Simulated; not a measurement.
CH7ClOSi2, SMILES C[SiH2][SiH](O)Cl: vertical energies of changing the electron count, run with the DFT code, driven from Python.

Contents of `ch7closi2.xyz`:
```text
12

C    -1.42140   -0.77240   -0.84950
Si   -0.19950   -1.06490    0.43430
Si    1.10500    0.80120    0.68340
O     1.93080    1.27970   -0.72740
Cl    0.03730    2.43110    1.21530
H    -2.11560   -1.58330   -1.00860
H    -2.08440    0.11740   -0.58080
H    -0.96910   -0.47690   -1.83230
H     0.62340   -2.22700    0.08000
H    -0.86800   -1.40560    1.74120
H     2.17540    0.61170    1.75110
H     1.86320    2.23380   -0.87280
```

`ch7closi2.py`
```python
# -*- coding: utf-8 -*-
"""Removing and adding an electron on CH7ClOSi2 at fixed geometry."""

import dft as az

BASIS = "def2-SVPD"
LEVEL = "mp2"


def energy_of(molecule, charge=0, unpaired=0):
    calc = (
        molecule.calculation()
        .basis(gaussian=BASIS)
        .correlation(LEVEL)
    )
    if charge:
        calc = calc.charge(charge)
    if unpaired:
        calc = calc.spin("collinear", total=unpaired)
    report = calc.run(threads=1).report
    if report["published_state_doubts"]:
        print("  doubts:", report["published_state_doubts"])
    return report["free_energy_ev"]


def main():
    geometry = az.Crystal.molecule_from_extxyz("ch7closi2.xyz")

    # delta-SCF style differences, no relaxation
    parent = energy_of(geometry, 0, 0)
    cation = energy_of(geometry, 1, 1)
    print(f"E(N)   = {parent:.5f} eV")
    print(f"E(N-1) = {cation:.5f} eV  (1 unpaired)")
    print(f"vertical ionisation energy {cation - parent:.3f} eV")
    anion = energy_of(geometry, -1, 1)
    print(f"E(N+1) = {anion:.5f} eV  (1 unpaired)")
    print(f"vertical electron affinity {parent - anion:.3f} eV" + ("" if anion < parent else " (unbound in this basis)"))
    print(f"fundamental gap IP - EA = {cation + anion - 2 * parent:.3f} eV")


if __name__ == "__main__":
    main()
```

What does it cost to change the electron count at this fixed geometry?

At this unrelaxed geometry removing an electron costs 10.13 eV and an added one is unbound in this basis (by 1.22 eV).

The run itself:

```console
$ python ch7closi2.py
E(N)   = -31417.45819 eV
E(N-1) = -31407.33304 eV  (1 unpaired)
vertical ionisation energy 10.125 eV
E(N+1) = -31416.23717 eV  (1 unpaired)
vertical electron affinity -1.221 eV (unbound in this basis)
fundamental gap IP - EA = 11.346 eV
```

Notes:
- Total energies depend on the basis set; only differences at equal settings carry meaning.
- The geometry is a force-field or estimated start, not a minimum of this method, and the basis set is short of its limit. All parts are taken at fixed geometry, without zero-point energy. At an unrelaxed start these energies can be a whole eV from those at the minimum, and a small affinity can change sign.
- A negative electron affinity means that the anion is unbound here; its size hangs on the basis and tends to about zero as the basis grows, and so does its part in any gap built on it.
- Wall time of the script: 97 s on 1 thread of Arm Neoverse V1, with other jobs on the host, peak memory 0.75 GiB.
